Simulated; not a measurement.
# MoH3Pb: what a guessed cell relaxes into, part 3 of 3

Aim: relax a trial structure of MoH3Pb and see where it ends.

DFT PBE, scalar-relativistic, plane waves, PAW.

### 5 A run with other settings

input.yaml

```yaml
crystal:
  lattice:
    - [3.8088451025, 0.0, 0.0]
    - [0.0, 3.8088451025, 0.0]
    - [0.0, 0.0, 3.8088451025]
  atoms:
    - { symbol: H, position: [0.0, 0.5, 0.5] }
    - { symbol: H, position: [0.5, 0.0, 0.5] }
    - { symbol: H, position: [0.5, 0.5, 0.0] }
    - { symbol: Mo, position: [0.5, 0.5, 0.5] }
    - { symbol: Pb, position: [0.0, 0.0, 0.0] }
basis:
  ecutwfc: 420
kpoints:
  mp_grid: { grid: [10, 10, 10] }
hamiltonian:
  xc: pbe
scf:
  occupations: { method: gaussian, width: 0.1 }
  max_iter: 50
output:
  forces: true
  eigenvalues: true
  stress: true
relax:
  adjacent_minimum: "off"
  f_tol: 0.01
  max_steps: 1
  cell: { stress_tol: 0.05 }
```

On the command line:

```sh
> dft run input.yaml --threads 1 --pin off --max-ram 2048MiB --backend cpu --events-out ev --progress --plain --runs-dir out
```

What it wrote:

```text
Warning: RAYON_NUM_THREADS=1 ignored (pool sized by the plan → 1); use --threads N
The last accepted step is kept in <dir> (removed where the run ends without a failure and the disk answers)
Engine: dft, x86_64-unknown-linux-gnu
Pseudopotentials: kind: paw
Pseudopotential: H, paw, valence charge 1, recommended cutoff 420 eV (normal), H.paw
Pseudopotential: Mo, paw, valence charge 14, recommended cutoff 420 eV (normal), Mo.paw
Pseudopotential: Pb, paw, valence charge 14, recommended cutoff 420 eV (normal), Pb.paw
Functional definition: PBE
  parameter kappa = 0.804
  parameter beta = 0.06672455060314922
  exchange = pbe_x(kappa = kappa, mu = beta*pi^2/3)
  correlation = pbe_c(beta = beta)
Crystal: 5 atoms, lattice volume = 55.256 Å³
Basis set: ecut = 420 eV, 1045 PW (Γ), exchange–correlation on 54×54×54 points (8 copies of the dense FFT grid, shifted against one another)
Bands: 21, of which v1, the nominal top of the filled ones, is band 16 counted from 1 (15 counted from 0)
Symmetry: 48 space group operations
Space group: Pm-3m (ITA 221), of the structure as read, at distance tolerance 3.8e-5 Å
k-points: 56 of 1000
Non-local potential: H, projectors of the file, l = 0: 2, l = 1: 1
Non-local potential: Mo, projectors of the file, l = 0: 3, l = 1: 2, l = 2: 2, l = 3: 1
Non-local potential: Pb, projectors of the file, l = 0: 2, l = 1: 2, l = 2: 2, l = 3: 2
PAW form: soft (Blöchl's): semilocal exchange-correlation on the pseudo side does not see the compensation charge
PAW one-centre angular grid: H, 110 points (default); XC on 64 Gauss nodes
PAW one-centre angular grid: Mo, 590 points (default); XC on 64 Gauss nodes
PAW one-centre angular grid: Pb, 590 points (default); XC on 64 Gauss nodes
Initial density: superposition of atomic densities (neutral atoms: chi_scale 0, normalization atom), corrected by the library's trained network
Initial wavefunctions: pseudopotential atomic-orbital guess
Functional: x = pbe(κ = 0.804, μ = 0.2195149727645171), c = pbe(β = 0.06672455060314922)
SCF iter   1: F=—  HF=-16907.956063 eV  |F-HF|=—  |Δ(HF+E_count)|=         —  Δρ=7.14e-3  dr2=8.86e-3  ethr=1.77e-3  ⟨swp⟩=6.1  Hψ=5571  notcnv=0
preconditioner: auto → Kerker (q_TF=auto, 2.478 Å⁻¹)  [metal: Δε(μ)=0.036 eV  Ē_g=12.750 eV  σ=0.100 eV  W_gap=0.20  n_scr=18 (ndim 8)  ℏωp=24.0 eV  f_vac=0.000  D(μ)=4.00/eV (n_scr^D=32)]
SCF iter   2: F=—  HF=-16907.957679 eV  |F-HF|=—  |Δ(HF+E_count)|=   1.62e-3  Δρ=4.04e-3  dr2=2.87e-3  ethr=2.86e-5  ⟨swp⟩=1.8  Hψ=1764  notcnv=0
SCF iter   3: F=—  HF=-16907.957894 eV  |F-HF|=—  |Δ(HF+E_count)|=   2.15e-4  Δρ=3.09e-4  dr2=3.52e-5  ethr=9.25e-6  ⟨swp⟩=2.2  Hψ=1931  notcnv=0
SCF iter   4: F=—  HF=-16907.957934 eV  |F-HF|=—  |Δ(HF+E_count)|=   4.00e-5  Δρ=5.45e-5  dr2=1.06e-6  ethr=1.14e-7  ⟨swp⟩=2.0  Hψ=1469  notcnv=0
SCF iter   5: F=—  HF=-16907.957934 eV  |F-HF|=—  |Δ(HF+E_count)|=   3.27e-7  Δρ=1.26e-5  dr2=1.00e-7  ethr=3.42e-9  ⟨swp⟩=2.1  Hψ=1480  notcnv=0
SCF iter   6: F=—  HF=-16907.957934 eV  |F-HF|=—  |Δ(HF+E_count)|=   4.34e-8  Δρ=2.55e-6  dr2=4.54e-9  ethr=3.23e-10  ⟨swp⟩=2.0  Hψ=1453  notcnv=0
SCF iter   7: F=—  HF=-16907.957934 eV  |F-HF|=—  |Δ(HF+E_count)|=  6.48e-10  Δρ=4.48e-7  dr2=1.34e-10  ethr=1.46e-11  ⟨swp⟩=2.2  Hψ=1429  notcnv=0
SCF iter   8: F=-16907.957934 eV  HF=-16907.957934 eV  |F-HF|=0.00e0  |Δ(HF+E_count)|=  3.64e-11  Δρ=1.45e-7  dr2=5.87e-12  ethr=1.00e-12  ⟨swp⟩=7.1  Hψ=4931  notcnv=0
SCF 1 converged in 8 iterations: F = -16907.957934 eV  dr2 = 5.87e-12
relax step   1: F+E_penalty+E_count = -16907.95793404 eV  Δ(F+E_penalty+E_count) = +0.000e0 eV  max|allowed force component| = 2.003e-29 eV/Å  Δτ_max = 0.0000 Å  P = -1.935 GPa  Ω = 55.256 Å³  (8 SCF iters, accepted)
Step failed. What follows is not a result of the run: it is the report of the last solve that finished, which converged after 8 SCF iterations.
Free energy (F): -16907.957934 eV
Harris-Foulkes:  -16907.957934 eV  (|F-HF|=0.00e0)
Internal energy: -16907.937878 eV  (E = F + TS)
E sigma→0 (E₀):  -16907.947906 eV
Entropy (-TS):   -0.020056 eV (-4.011 meV/atom)
Fermi energy:    12.372860 eV
--- Per-component energies (eV) ---
  E_band       = -171.602946
  E_kinetic    = 770.184452
  E_local      = -2056.940940  (includes V_loc(G=0)·N_el)
  E_nonlocal   = 498.899599
  E_hartree    = 746.031489
  E_xc         = -430.613499
  E_vxc        = -395.576127  (∫ρ·V_xc dr)
  E_paw        = -13608.421468  (= ΣΔE_a)
  E_vpaw       = -480.229436  (= ΣTr[D̂ρ^β])
  E_aug_tail   = -0.003548  (compensation charges beyond the density's cutoff)
  E_ewald      = -2827.073963
  E_smearing   = -0.020056  (= −TS)
  E_closure    = 0.000000  (closes the sum)
  Σ components = -16907.957934   (vs F -16907.957934, Δ=0.00e0)
--- Forces (eV/Å), atoms counted from 1 ---
  atom   1  H      0.00000000    -0.00000000     0.00000000
  atom   2  H     -0.00000000    -0.00000000     0.00000000
  atom   3  H      0.00000000     0.00000000    -0.00000000
  atom   4  Mo     0.00000000    -0.00000000     0.00000000
  atom   5  Pb    -0.00000000     0.00000000    -0.00000000
  max |Σ_I F_I| component: 2.61e-29 eV/Å
--- Stress (GPa, compression-positive) ---
       -1.935066       0.000000       0.000000
        0.000000      -1.935066       0.000000
        0.000000       0.000000      -1.935066
  P = ⅓ Tr σ = -1.9351 GPa (-19.351 kbar)
--- Band table (eV; the first three rows and the last of 56) ---
  k-point 0: bands = ["-48.5046", "-22.6047", "-22.6047", "-22.6047", "-4.5792", "-4.5792", "-4.4364", "-4.4364", "-4.4364", "0.8229", "6.5562", "6.5562", "10.4520", "12.5770", "12.5770", "12.5770", "13.5533", "13.5533", "13.5533", "19.5978", "19.5978"]
  k-point 1: bands = ["-48.5044", "-22.6103", "-22.6045", "-22.6045", "-4.5773", "-4.5671", "-4.4399", "-4.4399", "-4.4358", "0.9348", "6.5605", "6.5678", "10.0284", "12.2255", "12.2255", "12.5757", "13.9089", "14.0244", "14.0244", "19.5211", "19.5700"]
  k-point 2: bands = ["-48.5039", "-22.6248", "-22.6038", "-22.6038", "-4.5723", "-4.5352", "-4.4489", "-4.4489", "-4.4341", "1.2653", "6.4192", "6.5722", "9.4643", "11.7272", "11.7272", "12.5723", "14.3520", "14.8862", "14.8862", "18.9404", "19.4560"]
  k-point 55: bands = ["-48.4983", "-22.6554", "-22.6554", "-22.6554", "-4.5314", "-4.5314", "-4.5314", "-4.3679", "-4.3679", "5.5560", "8.7363", "8.7363", "8.7363", "8.8264", "8.8264", "8.8264", "12.6800", "12.6800", "15.4527", "16.1263", "16.1263"]
End of that report.
this run last wrote the structure of step 1 to <dir>
Error: variable-cell relaxation did not converge after 1 steps: max|allowed force component| = 2.00e-29 eV/Å (threshold 1.0e-2), largest principal stress residual = 1.94e0 GPa on the free part of the cell (threshold 5.0e-2). Raise `relax.max_steps` over both its present limit and 1, loosen the thresholds, or start from a cell closer to the target (`relax.cell.p_target` or `relax.cell.sigma_target`). Where this run's directory can be resumed (`checkpoint.write`), a resume goes on for up to `relax.max_steps` more
```

It took 5.4 s on 1 thread of Intel Xeon Platinum 8488C (Sapphire Rapids), shared host; peak memory 0.41 GiB.

### 6 Reading the log

The relaxation stopped after 1 steps. The forces met their tolerance, but the stress was still 1.94 GPa off (tolerance 0.05). The cell it reached is not the equilibrium one.

Look at the input: relax.max_steps is 1. Too few ionic steps or band iterations were allowed.

The cure: set relax.max_steps to 80.

### 7 Summary of results

What follows sums up all 3 parts. Changes of volume or cell count from the first structure of part 1.

| quantity | value |
| --- | --- |
| symmetry at the end (tolerance 0.05 Å) | space group Pm-3m (No. 221) |
| conventional cell | a = 3.782 Å, b = 3.782 Å, c = 3.782 Å, α = 90.00°, β = 90.00°, γ = 90.00° |
| volume | 10.82 Å³/atom |
| energy over the elements (uncorrected; H, N, O, F and Cl as molecules) | +0.42 eV/atom |
| gap on the mesh | none (metal) |

In words: The space group Pm-3m (No. 221) is kept, and the volume per atom shrinks by 26.7 % from the first guess. The formation energy is positive, so the separate elements lie lower. No finished test with a distortion of lower symmetry is shown, so the end may be a saddle point. The runs treat Pb without spin-orbit coupling.
